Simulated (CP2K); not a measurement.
**IPEA1-xTB run of CH4ClFSiSn (SMILES [F][Sn]1([Cl])[CH2][SiH2]1)**

Aim: the vertical ionisation energy of CH4ClFSiSn at IPEA1-xTB, from 2 runs. Input form: an ASE script.

Program for the calculation: CP2K 2026.2.

2 further runs of the same task are left out: 2 set aside as unsound or not needed.

## (1) Starting point

The species is CH4ClFSiSn (9 atoms), meant as a singlet with charge 0. SMILES: `[F][Sn]1([Cl])[CH2][SiH2]1`. The shape comes from a force field and isn't a relaxed structure.

Bond lengths: F1–Sn2 1.965 Å, Sn2–Cl3 2.324 Å, Sn2–C4 2.134 Å, Sn2–Si5 2.563 Å, C4–Si5 1.868 Å, C4–H6 1.067 Å, C4–H7 1.119 Å, Si5–H8 1.426 Å, Si5–H9 1.532 Å. Some angles: F1–Sn2–Cl3 115.8°, F1–Sn2–C4 108.5°, F1–Sn2–Si5 122.7°, Cl3–Sn2–C4 104.7°, Cl3–Sn2–Si5 120.0°, C4–Sn2–Si5 45.7°, Sn2–C4–Si5 79.3°, Sn2–Si5–C4 54.9°, Sn2–C4–H6 117.8°, Sn2–C4–H7 112.8°.

## (2) Energy and forces at IPEA1-xTB

Input file molecule.xyz:

```xyz
9

F      0.593600    -2.717600    -0.839800
Sn     0.642500    -1.182600     0.386600
Cl     2.691900    -0.758400     1.397700
C      0.212100     0.587300    -0.724700
Si    -1.218600     0.576700     0.475700
H      0.854000     1.428900    -0.588100
H     -0.171600     0.371800    -1.753800
H     -2.469000     0.102100    -0.020200
H     -1.046600     1.545500     1.649500
```

Input file cp2k_ase.py:

```python
import numpy as np
from ase.io import read
from ase.calculators.cp2k import CP2K

atoms = read("molecule.xyz")
atoms.set_cell([21.2, 20.3, 19.4])
atoms.center()
cp2k_input = """
&FORCE_EVAL
 METHOD Quickstep
 &DFT
  &QS
   METHOD XTB
   EPS_DEFAULT 1.0E-10
   &XTB
    GFN_TYPE TBLITE
    &TBLITE
     METHOD IPEA1
    &END TBLITE
    CHECK_ATOMIC_CHARGES F
   &END XTB
  &END QS
  &POISSON
   PERIODIC NONE
   POISSON_SOLVER ANALYTIC
  &END POISSON
  &SCF
   SCF_GUESS ATOMIC
   EPS_SCF 1.0E-06
   MAX_SCF 150
   ADDED_MOS 4
   &DIAGONALIZATION
    ALGORITHM STANDARD
   &END DIAGONALIZATION
   &MIXING
    METHOD DIRECT_P_MIXING
    ALPHA 0.4
   &END MIXING
   &SMEAR ON
    METHOD FERMI_DIRAC
    ELECTRONIC_TEMPERATURE [K] 300
   &END SMEAR
  &END SCF
  &PRINT
   &MOMENTS
    PERIODIC F
    REFERENCE COM
    MAX_MOMENT 1
   &END MOMENTS
   &MO ON
    ENERGIES T
    OCCUPATION_NUMBERS T
    NDIGITS 6
    &EACH
     QS_SCF 0
    &END EACH
    ADD_LAST NUMERIC
   &END MO
   &HIRSHFELD OFF
   &END HIRSHFELD
  &END PRINT
 &END DFT
 &SUBSYS
 &END SUBSYS
&END FORCE_EVAL
"""
cp2k = CP2K(command="cp2k.psmp -s", label="job", inp=cp2k_input, basis_set=None, basis_set_file=None, potential_file=None, pseudo_potential=None, xc=None, cutoff=None, max_scf=None, charge=None, uks=False,
            force_eval_method=None, print_level="LOW", poisson_solver=None, stress_tensor=False)
atoms.calc = cp2k
e = atoms.get_potential_energy()
f = atoms.get_forces()
print(f"energy = {e:.6f} eV")
print("forces (eV/angstrom):")
for s, v in zip(atoms.get_chemical_symbols(), f):
    print(f"{s:2s} {v[0]:10.5f} {v[1]:10.5f} {v[2]:10.5f}")
```

Run with:

```bash
OMP_NUM_THREADS=1 python cp2k_ase.py
```

What it wrote:

```text
energy = -510.134799 eV
forces (eV/angstrom):
F     0.31549   -1.15783   -1.44466
Sn   -1.47201   -0.67421    3.53302
Cl    0.96931    0.02869    0.03113
C    -1.77288    0.99148   -2.08763
Si    0.53962    0.27321    1.63644
H     1.00242    0.86361   -1.03043
H     1.07858    0.80871    0.34549
H    -0.05480    0.21754    0.39794
H    -0.60572   -1.35120   -1.38130
```

job.out, shortened:

```text
CP2K| version string:                                       CP2K version 2026.2
[...]
 GLOBAL| Method name                                                        CP2K
[...]
 GLOBAL| Run type                                                   ENERGY_FORCE
[...]
 *** WARNING in qs_kind_types.F:2330 :: Information provided in the input ***
 *** file regarding BASIS for KIND <F> will be ignored!                   ***
 *** WARNING in qs_kind_types.F:2330 :: Information provided in the input ***
 *** file regarding BASIS for KIND <Sn> will be ignored!                  ***
 *** WARNING in qs_kind_types.F:2330 :: Information provided in the input ***
 *** file regarding BASIS for KIND <Cl> will be ignored!                  ***
 *** WARNING in qs_kind_types.F:2330 :: Information provided in the input ***
 *** file regarding BASIS for KIND <C> will be ignored!                   ***
[...]
 *** WARNING in qs_kind_types.F:2330 :: Information provided in the input ***
[... 89 lines left out ...]
  *** SCF run converged in    27 steps ***
[...]
 ENERGY| Total FORCE_EVAL ( QS ) energy [hartree]            -18.747109735288092
[...]
```

Run time: 1.5 s. Hardware: 1 thread of Intel Xeon 6975P-C (Granite Rapids), shared host; peak memory 0.19 GiB.

## (3) The doublet cation

molecule.xyz is that of step 2.

Input file calc.py:

```python
import numpy as np
from ase.io import read
from ase.calculators.cp2k import CP2K

atoms = read("molecule.xyz")
atoms.set_cell([21.2, 20.3, 19.4])
atoms.center()
inp = """
&FORCE_EVAL
  METHOD QS
  &DFT
    CHARGE 1
    MULTIPLICITY 2
    UKS T
    # Quickstep
    &QS
      METHOD XTB
      EPS_DEFAULT 1.0E-10
      &XTB
        GFN_TYPE TBLITE
        &TBLITE
          METHOD IPEA1
        &END TBLITE
        CHECK_ATOMIC_CHARGES F
      &END XTB
    &END QS
    &POISSON
      PERIODIC NONE
      POISSON_SOLVER ANALYTIC
    &END POISSON
    # self-consistent field
    &SCF
      SCF_GUESS ATOMIC
      EPS_SCF 1.0E-06
      MAX_SCF 150
      ADDED_MOS 2
      &DIAGONALIZATION
        ALGORITHM STANDARD
      &END DIAGONALIZATION
      &MIXING
        METHOD DIRECT_P_MIXING
        ALPHA 0.4
      &END MIXING
      &SMEAR ON
        METHOD FERMI_DIRAC
        ELECTRONIC_TEMPERATURE [K] 300
      &END SMEAR
    &END SCF
    &PRINT
      &MOMENTS
        PERIODIC F
        REFERENCE COM
        MAX_MOMENT 1
      &END MOMENTS
      &MO ON
        ENERGIES T
        OCCUPATION_NUMBERS T
        NDIGITS 6
        &EACH
          QS_SCF 0
        &END EACH
        ADD_LAST NUMERIC
      &END MO
      &HIRSHFELD OFF
      &END HIRSHFELD
    &END PRINT
  &END DFT
  # atoms, cell and kinds
  &SUBSYS
  &END SUBSYS
&END FORCE_EVAL
"""
calculator = CP2K(command="cp2k.psmp -s", label="gas", inp=inp, basis_set=None, basis_set_file=None, potential_file=None, pseudo_potential=None, xc=None, cutoff=None, max_scf=None, charge=None, uks=False,
            force_eval_method=None, print_level="LOW", poisson_solver=None, stress_tensor=False)
atoms.calc = calculator
e = atoms.get_potential_energy()
f = atoms.get_forces()
print(f"energy = {e:.6f} eV")
print("forces (eV/angstrom):")
for s, v in zip(atoms.get_chemical_symbols(), f):
    print(f"{s:2s} {v[0]:10.5f} {v[1]:10.5f} {v[2]:10.5f}")
```

Run with:

```bash
OMP_NUM_THREADS=1 python calc.py
```

What it wrote:

```text
energy = -497.358122 eV
forces (eV/angstrom):
F     0.15279   -0.65921   -0.78347
Sn    0.81508   -1.08402    2.30918
Cl    0.07311   -0.25850   -0.15566
C    -2.82567    1.54239   -1.84214
Si   -0.26402    1.30947    1.43996
H     1.41038    0.31417   -0.57230
H     1.24299    0.10147    0.53194
H    -0.12448    0.03314    0.30414
H    -0.48018   -1.29889   -1.23166
```

gas.out, shortened:

```text
CP2K| version string:                                       CP2K version 2026.2
[...]
 GLOBAL| Method name                                                        CP2K
[...]
 GLOBAL| Run type                                                   ENERGY_FORCE
[...]
 *** WARNING in qs_kind_types.F:2330 :: Information provided in the input ***
 *** file regarding BASIS for KIND <F> will be ignored!                   ***
 *** WARNING in qs_kind_types.F:2330 :: Information provided in the input ***
 *** file regarding BASIS for KIND <Sn> will be ignored!                  ***
 *** WARNING in qs_kind_types.F:2330 :: Information provided in the input ***
 *** file regarding BASIS for KIND <Cl> will be ignored!                  ***
 *** WARNING in qs_kind_types.F:2330 :: Information provided in the input ***
 *** file regarding BASIS for KIND <C> will be ignored!                   ***
[...]
 *** WARNING in qs_kind_types.F:2330 :: Information provided in the input ***
[... 96 lines left out ...]
  *** SCF run converged in    26 steps ***
[...]
 ENERGY| Total FORCE_EVAL ( QS ) energy [hartree]            -18.277575460979829
[...]
```

Wall time 1.4 s (1 thread of Intel Xeon 6975P-C (Granite Rapids), shared host); peak memory 0.19 GiB.

## (4) Summary of results

Level: IPEA1-xTB.

| quantity | value |
| --- | --- |
| singlet CH4ClFSiSn: total energy | -18.74711 Eh |
| singlet CH4ClFSiSn: dipole moment (from atomic charges alone) | 5.74 D |
| singlet CH4ClFSiSn: HOMO energy | -10.60 eV |
| singlet CH4ClFSiSn: LUMO energy | -8.40 eV |
| singlet CH4ClFSiSn: HOMO–LUMO gap | 2.20 eV |
| doublet cation: total energy | -18.27758 Eh |
| doublet cation: HOMO energy (highest over α and β) | -15.21 eV |
| doublet cation: LUMO energy (lowest over α and β) | -14.98 eV |
| vertical ionisation energy (to the doublet cation) | 12.777 eV |

**Reading.** Removing an electron at fixed nuclei costs 12.78 eV (295 kcal/mol). xTB total energies overstate such differences by several eV unless an empirical shift is taken off; none is applied here. The dipole (singlet CH4ClFSiSn) comes from point charges on the atoms alone, without atomic dipoles, so it is partial.
